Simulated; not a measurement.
# CoCl2 (R-3m): local probes and further properties

Aim: for CoCl2 (R-3m) in the cell below, make these runs: field gradients and densities at the nuclei; the cell as listed in the source, atoms relaxed; band edges over the zone; levels beside the band edges.

Method: DFT PBE, scalar-relativistic, plane waves, PAW.

The runs add the D3(BJ) dispersion term to the functional named.

**1. Starting point**

The structure is trigonal, space group R-3m (No. 166). The conventional cell has a = 3.497 Å, b = 3.497 Å, c = 17.230 Å, α = 90.00°, β = 90.00°, γ = 120.00°. Around Co (site symmetry -3m) lie 6 Cl at 2.42 Å. Around Cl (site symmetry 3m) lie 3 Co at 2.42 Å.

Coordinates:

```cif
data_structure
_symmetry_space_group_name_H-M 'R-3m:H'
_symmetry_Int_Tables_number 166
_cell_length_a 3.4970
_cell_length_b 3.4970
_cell_length_c 17.2300
_cell_angle_alpha 90.000
_cell_angle_beta 90.000
_cell_angle_gamma 120.000
_cell_volume 182.48
loop_
_atom_site_label
_atom_site_type_symbol
_atom_site_symmetry_multiplicity
_atom_site_Wyckoff_symbol
_atom_site_fract_x
_atom_site_fract_y
_atom_site_fract_z
_atom_site_occupancy
Co1 Co 3 a 0.00000 0.00000 0.00000 1
Cl1 Cl 6 c 0.00000 0.00000 0.74411 1
```

This cell comes from an earlier session at PBE: 20.276 Å³/atom at -0.01 GPa, on a 12×12×12 mesh. The large moments point both ways and cancel.

**2. Field gradients and densities at the nuclei**

The input, input.yaml:

```yaml
crystal:
  lattice:
    - [1.748524101, -1.009510857, 11.4866642073]
    - [0.0, 2.0190217242, 11.4866642064]
    - [-1.748524101, -1.009510857, 11.4866642073]
  atoms:
    - { symbol: Co, position: [0.5, 0.5, -0.5], spin: 2.74 }
    - { symbol: Cl, position: [0.3720535824, 0.3720535824, 0.3720535824] }
    - { symbol: Cl, position: [0.127946417, 0.127946417, 0.127946417] }
    - { symbol: Co, position: [1.0, 1.0, 0.0], spin: -2.74 }
    - { symbol: Cl, position: [0.872053583, 0.872053583, 0.872053583] }
    - { symbol: Cl, position: [0.6279464176, 0.6279464176, 0.6279464176] }
basis:
  ecutwfc: 420
  ecutrho_ratio: 4
kpoints:
  mp_grid: { grid: [12, 12, 12] }
hamiltonian:
  xc: pbe
  dispersion: d3bj
scf:
  occupations: { method: gaussian, width: 0.05 }
  lower_state_search: "off"
output:
  forces: true
  stress: true
  eigenvalues: true
  populations: true
  efg:
    contact_densities: true
    quadrupole_moments_barn: { Cl: -0.08112, Co: 0.42 }
magnetization:
  spin_polarized: true
checkpoint:
  read: start.run
  write: ck
  compress: false
  write_wavefunctions: false
  write_every: 100000
```

start.run is the folder with the converged state of an earlier run on this cell.

Command:

```bash
dft run input.yaml --threads 2 --pin off --max-ram 5120MiB --backend cpu --events-out ev --progress --plain --runs-dir out
```

The log of the run:

```text
Warning: RAYON_NUM_THREADS=2 ignored (pool sized by the plan → 2); use --threads N
basis.fft_grid_basis auto: the FFT boxes are laid along the combinations [[1, 0, -1], [0, 1, -1], [0, 0, 1]] of the cell's own vectors, 3.497, 3.497 and 11.663 Å long. The dense box has 24×24×80 points. Along the cell's own vectors, as sized, it would have 80×80×80, 11.11 times as many. Of the 12 symmetry operations that the crystal satisfies within crystal.symmetry.tolerance (time reversal apart; of a slab, those that keep its plane) the dense box along the cell's own vectors carries 12, and the one as laid loses 8 of those. basis.fft_grid_basis: typed keeps the cell's own vectors: state it where this run's energies or levels are differenced outside the engine with another run's, or held beside a run that keeps those vectors.
Engine: dft, x86_64-unknown-linux-gnu
Pseudopotentials: kind: paw
Pseudopotential: Co, paw, valence charge 17, recommended cutoff 420 eV (normal), Co.paw
Pseudopotential: Cl, paw, valence charge 7, recommended cutoff 420 eV (normal), Cl.paw
Functional definition: PBE
  parameter kappa = 0.804
  parameter beta = 0.06672455060314922
  exchange = pbe_x(kappa = kappa, mu = beta*pi^2/3)
  correlation = pbe_c(beta = beta)
Crystal: 6 atoms, lattice volume = 121.654 Å³
Basis set: ecut = 420 eV, 2391 PW (Γ), FFT grids on a1−a3, a2−a3, a3, exchange–correlation on 48×48×160 points (8 copies of the dense FFT grid, shifted against one another)
Bands: 41, of which v1, the nominal top of the filled ones, is band 31 counted from 1 (30 counted from 0)
Symmetry: 12 space group operations
Space group: R-3m (ITA 166), of the structure as read, at distance tolerance 5.0e-5 Å
Magnetic group: BNS 166.102 (UNI 1332), of the structure as read, at distance tolerance 5.0e-5 Å
k-points: 189 of 1728
Non-local potential: Co, projectors of the file, l = 0: 3, l = 1: 2, l = 2: 3, l = 3: 1
Non-local potential: Cl, projectors of the file, l = 0: 2, l = 1: 2, l = 2: 2
PAW form: soft (Blöchl's): semilocal exchange-correlation on the pseudo side does not see the compensation charge
PAW one-centre angular grid: Co, 590 points (default); XC on 64 Gauss nodes
PAW one-centre angular grid: Cl, 110 points (default); XC on 64 Gauss nodes
Initial density: read from a saved state, or passed on in memory by an earlier SCF of this step, an earlier step, the calling program or the single point that the run made first
Stability of the state it starts from, as read at its close in the collinear treatment: not read negative (Ritz values of 1 − χ₀K, real part plus size of imaginary part, from 0.94 to 1.0, by its mixing steps under the symmetry group of the SCF that read it); its run was given moments
Starting moments: Σ|m| = 5.48 μB on 2 of 6 sites; this step starts from the density that it was given
Initial wavefunctions: pseudopotential atomic-orbital guess
Functional: x = pbe(κ = 0.804, μ = 0.2195149727645171), c = pbe(β = 0.06672455060314922)
the translation (0.5, 0.5, 0.5) carries every atom to within crystal.symmetry.tolerance of an atom of its element with the starting moment reversed, but both spin channels are solved: the run starts from a saved state that isn't shown to keep it, or this solve from the single point that its walk made first
iter 1 solved again at ethr=2.27e-7 eV; its pass at ethr=3.10e-3 eV (dr2=1.41e-4 eV) is discarded
SCF iter   1: F=—  HF=-14575.110549 eV  |F-HF|=—  |Δ(HF+E_count)|=         —  Δρ=1.74e-7 (↑1.73e-7 ↓1.74e-7)  dr2=2.04e-10  dr2_m=4.79e-12  M=-0.000 μB ∫|m|=6.019 μB  β_m=0.30  ethr=2.27e-7  ⟨swp⟩=3.1  Hψ=108207  notcnv=0
eigensolver tolerance schedule: the retry pair's looser diagonalisation over-reported the residual by 687850.61 of it (diagonalisation noise at an unbounded share of the residual, at the tolerance the schedule requests for it); recorded, not acted on — ethr = c·dr2/N_el stays at c = 1.0e-1
preconditioner: auto → Resta (q_TF=auto, 2.438 Å⁻¹)  ε∞=5.7  [insulator: Δε(μ)=0.329 eV  Ē_g=10.517 eV  σ=0.050 eV  W_gap=1.00  n_scr=38 (ndim 8)  ℏωp=22.8 eV  f_vac=0.102  D(μ)=0.00/eV (n_scr^D=0)  ε∞_Penn≈5.7]
spin=Collinear: Resta preconditioning applied to the charge; magnetization (m = ρ↑ − ρ↓) channel mixes plain (no charge-response kernel on spin).
SCF iter   2: F=—  HF=-14575.110549 eV  |F-HF|=—  |Δ(HF+E_count)|=   3.77e-7  Δρ=8.64e-8 (↑8.55e-8 ↓8.64e-8)  dr2=3.00e-11  dr2_m=6.13e-13  M=-0.000 μB ∫|m|=6.019 μB  β_m=0.26  ethr=1.00e-12  ⟨swp⟩=7.7  Hψ=61278  notcnv=0
SCF iter   3: F=-14575.110549 eV  HF=-14575.110549 eV  |F-HF|=3.64e-12  |Δ(HF+E_count)|=    0.00e0  Δρ=6.35e-8 (↑6.28e-8 ↓6.35e-8)  dr2=1.64e-11  dr2_m=3.84e-13  M=-0.000 μB ∫|m|=6.019 μB  ethr=1.00e-12  ⟨swp⟩=1.0  Hψ=32508  notcnv=0
WARN: dispersion: an atom stands within reach of a switch of its C6 between two reference coordination numbers of its element: through that C6 alone, e_disp changes by 0.025 eV or more while the distances to its neighbours run over a stretch of 0.05 Å that contains this geometry (sites counted from 0 in the run's list of atoms or, in a supercell that it derives, in that cell's: here a list of 6) — site 0 (Co): coordination number 5.105 (about 4.76 to 5.45 with every neighbour 0.05 Å farther or nearer), switch near 5.352 between the references 2.926 (weight 1.00) and 7.779 (weight 0.00), e_disp changing by some 0.05 eV; site 3 (Co): coordination number 5.105 (about 4.76 to 5.45 with every neighbour 0.05 Å farther or nearer), switch near 5.352 between the references 2.926 (weight 1.00) and 7.779 (weight 0.00), e_disp changing by some 0.05 eV; some 0.10 eV in sum. This is how the published method behaves, and the energy and the forces stay consistent. Where you compare this geometry's total energy with another's, compare their components.e_disp too, and, where the geometries are yours to choose, keep both on one side of the switch, which a site's coordination number tells: a relaxation that ends in reach of it can search the other side under relax.adjacent_minimum: search, except where no move that the cell, the constraints and the symmetry allow carries the atom there
SCF 1 converged in 3 iterations: F = -14575.110549 eV  dr2 = 1.64e-11
SCF converged after 3 iterations
Magnetization: -0.0000 μB (31.0000 up, 31.0000 down)
Absolute magnetization: 6.0182 μB (∫|ρ↑−ρ↓|, with the PAW one-centre terms)
Spin contamination: 3.0017 ħ² per cell (⟨S²⟩ above its minimum at these occupations)
Per-site moments (μB) at R_I (Å): [(2.4922010739256932, 0.998284423745265), (-0.17575966976390778, 0.9982844190429324), (0.17575966579926536, 0.998284423745265), (-2.492201064889166, 0.9982844190429324), (0.1757596657992655, 0.9982844237452659), (-0.17575966976390822, 0.9982844190429324)]
Free energy (F): -14575.110549 eV
Harris-Foulkes:  -14575.110549 eV  (|F-HF|=3.64e-12)
Internal energy: -14575.110549 eV  (E = F + TS)
E sigma→0 (E₀):  -14575.110549 eV
Entropy (-TS):   -0.000000 eV (-0.000 meV/atom)
Fermi energy:    5.927803 eV
--- Per-component energies (eV) ---
  E_band       = -950.621385
  E_kinetic    = 1531.593505
  E_local      = -10709.105507  (includes V_loc(G=0)·N_el)
  E_nonlocal   = 1044.241374
  E_hartree    = 4522.156105
  E_xc         = -738.398988
  E_vxc        = -887.614952  (∫ρ·V_xc dr)
  E_paw        = -5675.099055  (= ΣΔE_a)
  E_vpaw       = -974.048589  (= ΣTr[D̂ρ^β])
  E_aug_tail   = 0.000548  (compensation charges beyond the density's cutoff)
  E_ewald      = -4549.058094
  E_disp       = -1.440438  (pairwise vdW)
  E_smearing   = -0.000000  (= −TS)
  E_closure    = 0.000000  (closes the sum)
  Σ components = -14575.110549   (vs F -14575.110549, Δ=0.00e0)
--- Forces (eV/Å), atoms counted from 1 ---
  atom   1  Co     0.00000000     0.00000000     0.00000000
  atom   2  Cl    -0.00000000    -0.00000000    -0.00297426
  atom   3  Cl     0.00000000     0.00000000     0.00297442
  atom   4  Co     0.00000000     0.00000000    -0.00000000
  atom   5  Cl    -0.00000000    -0.00000000    -0.00297442
  atom   6  Cl    -0.00000000     0.00000000     0.00297426
  max |Σ_I F_I| component: 9.25e-18 eV/Å
--- Stress (GPa, compression-positive) ---
       -0.004478      -0.000000       0.000000
        0.000000      -0.004478      -0.000000
       -0.000000      -0.000000      -0.031182
  P = ⅓ Tr σ = -0.0134 GPa (-0.134 kbar)
--- PAW observables at the nuclei: V_zz in 10²¹ V/m², potentials from the cell's mean, atoms counted from 1 ---
  atom   1  Co V_zz =   +11.074190   η = 0.0000   by run symmetry: allowed   C_q = +112.4645 MHz
            electrostatic potential = -3379.990706 V   contact ρ = 114674.565322 e/Å³   contact ρ_s (e/Å³): all electrons -2.555469, valence +3.852939
  atom   2  Cl V_zz =    -1.631370   η = 0.0000   by run symmetry: allowed   C_q = +3.1999 MHz
            electrostatic potential = -1774.972445 V   contact ρ = 24096.437447 e/Å³   contact ρ_s (e/Å³): all electrons -1.149028, valence -1.201290
  atom   3  Cl V_zz =    -1.631370   η = 0.0000   by run symmetry: allowed   C_q = +3.1999 MHz
            electrostatic potential = -1774.972445 V   contact ρ = 24096.437448 e/Å³   contact ρ_s (e/Å³): all electrons +1.149028, valence +1.201290
  atom   4  Co V_zz =   +11.074190   η = 0.0000   by run symmetry: allowed   C_q = +112.4645 MHz
            electrostatic potential = -3379.990706 V   contact ρ = 114674.565323 e/Å³   contact ρ_s (e/Å³): all electrons +2.555469, valence -3.852939
  atom   5  Cl V_zz =    -1.631370   η = 0.0000   by run symmetry: allowed   C_q = +3.1999 MHz
            electrostatic potential = -1774.972445 V   contact ρ = 24096.437448 e/Å³   contact ρ_s (e/Å³): all electrons +1.149028, valence +1.201290
  atom   6  Cl V_zz =    -1.631370   η = 0.0000   by run symmetry: allowed   C_q = +3.1999 MHz
            electrostatic potential = -1774.972445 V   contact ρ = 24096.437447 e/Å³   contact ρ_s (e/Å³): all electrons -1.149028, valence -1.201290
--- Band table (eV; the first three rows and the last of 378) ---
  k-point 0 ↑: bands = ["-90.7000", "-87.6775", "-54.4760", "-53.7212", "-53.7212", "-51.1920", "-50.9315", "-50.9315", "-10.2558", "-9.9865", "-9.4145", "-9.1044", "0.1167", "1.0165", "1.3115", "1.3115", "2.5736", "2.5736", "2.7724", "3.1871", "3.6727", "3.6727", "3.7516", "3.7516", "3.9815", "3.9815", "4.0941", "5.1245", "5.1245", "5.4737", "5.4737", "6.1961", "7.6416", "7.6416", "10.0758", "11.4126", "11.4471", "11.7125", "14.5292", "14.5292", "14.9279"]
  k-point 1 ↑: bands = ["-90.6999", "-87.6774", "-54.4759", "-53.7215", "-53.7213", "-51.1919", "-50.9318", "-50.9316", "-10.2071", "-9.9394", "-9.3935", "-9.0872", "0.1843", "1.0491", "1.2270", "1.3248", "2.3251", "2.5733", "2.9589", "3.0029", "3.3888", "3.4140", "3.6336", "3.8352", "3.9516", "4.0146", "4.0852", "5.1841", "5.2280", "5.3005", "5.4257", "6.2409", "7.5285", "7.6099", "10.3802", "11.6352", "11.7363", "12.0512", "14.1480", "14.6657", "14.7108"]
  k-point 2 ↑: bands = ["-90.6999", "-87.6774", "-54.4758", "-53.7222", "-53.7215", "-51.1918", "-50.9327", "-50.9318", "-10.0683", "-9.8056", "-9.3369", "-9.0409", "0.3737", "1.0223", "1.1288", "1.3596", "1.9526", "2.3195", "2.5717", "2.8819", "3.0838", "3.2690", "3.3214", "3.5583", "3.9344", "4.0502", "4.1988", "4.9828", "5.2377", "5.3259", "5.4252", "6.3124", "7.3574", "7.5395", "11.0787", "11.9548", "12.3781", "12.7570", "13.6242", "14.2399", "14.8147"]
  k-point 188 ↓: bands = ["-90.6999", "-87.6774", "-54.4760", "-53.7212", "-53.7212", "-51.1919", "-50.9315", "-50.9315", "-10.2389", "-10.0222", "-9.3620", "-9.1385", "0.2719", "0.7303", "1.3116", "1.3116", "2.5729", "2.5729", "3.0606", "3.3917", "3.6726", "3.6726", "3.6936", "3.7612", "3.7612", "3.9715", "3.9715", "5.1249", "5.1249", "5.4745", "5.4745", "6.2026", "7.6416", "7.6416", "10.5136", "10.8849", "11.4852", "11.6825", "14.5838", "14.5838", "14.8538"]
--- Löwdin populations: 6 sites ---
  site symbol       q [e]    m [muB]
     0     Co     16.0105     2.4926
     1     Cl      7.4069    -0.2504
     2     Cl      7.4069     0.2504
     3     Co     16.0105    -2.4926
     4     Cl      7.4069     0.2504
     5     Cl      7.4069    -0.2504
  spilling = 0.005665 (of n_electrons = 62.000000)
```

Run time: 14 s. Hardware: 2 threads of AMD EPYC 9R45 (Zen 5), shared host; peak memory 1.4 GiB.

This gives: volume 20.276 Å³/atom, pressure -0.01 GPa, mesh gap 0.33 eV, moments in the atoms' spheres Co 2.49, -2.49; Cl -0.18, 0.18 μB.

```csv
site,Vzz (10²¹ V/m²),η,isotope,CQ (MHz)
Co1,11.074,0.00,59Co,112.46
Cl2,-1.631,0.00,35Cl,3.20
Cl3,-1.631,0.00,35Cl,3.20
Co4,11.074,0.00,59Co,112.46
Cl5,-1.631,0.00,35Cl,3.20
Cl6,-1.631,0.00,35Cl,3.20
```

(Continued in part 2 of 3.)
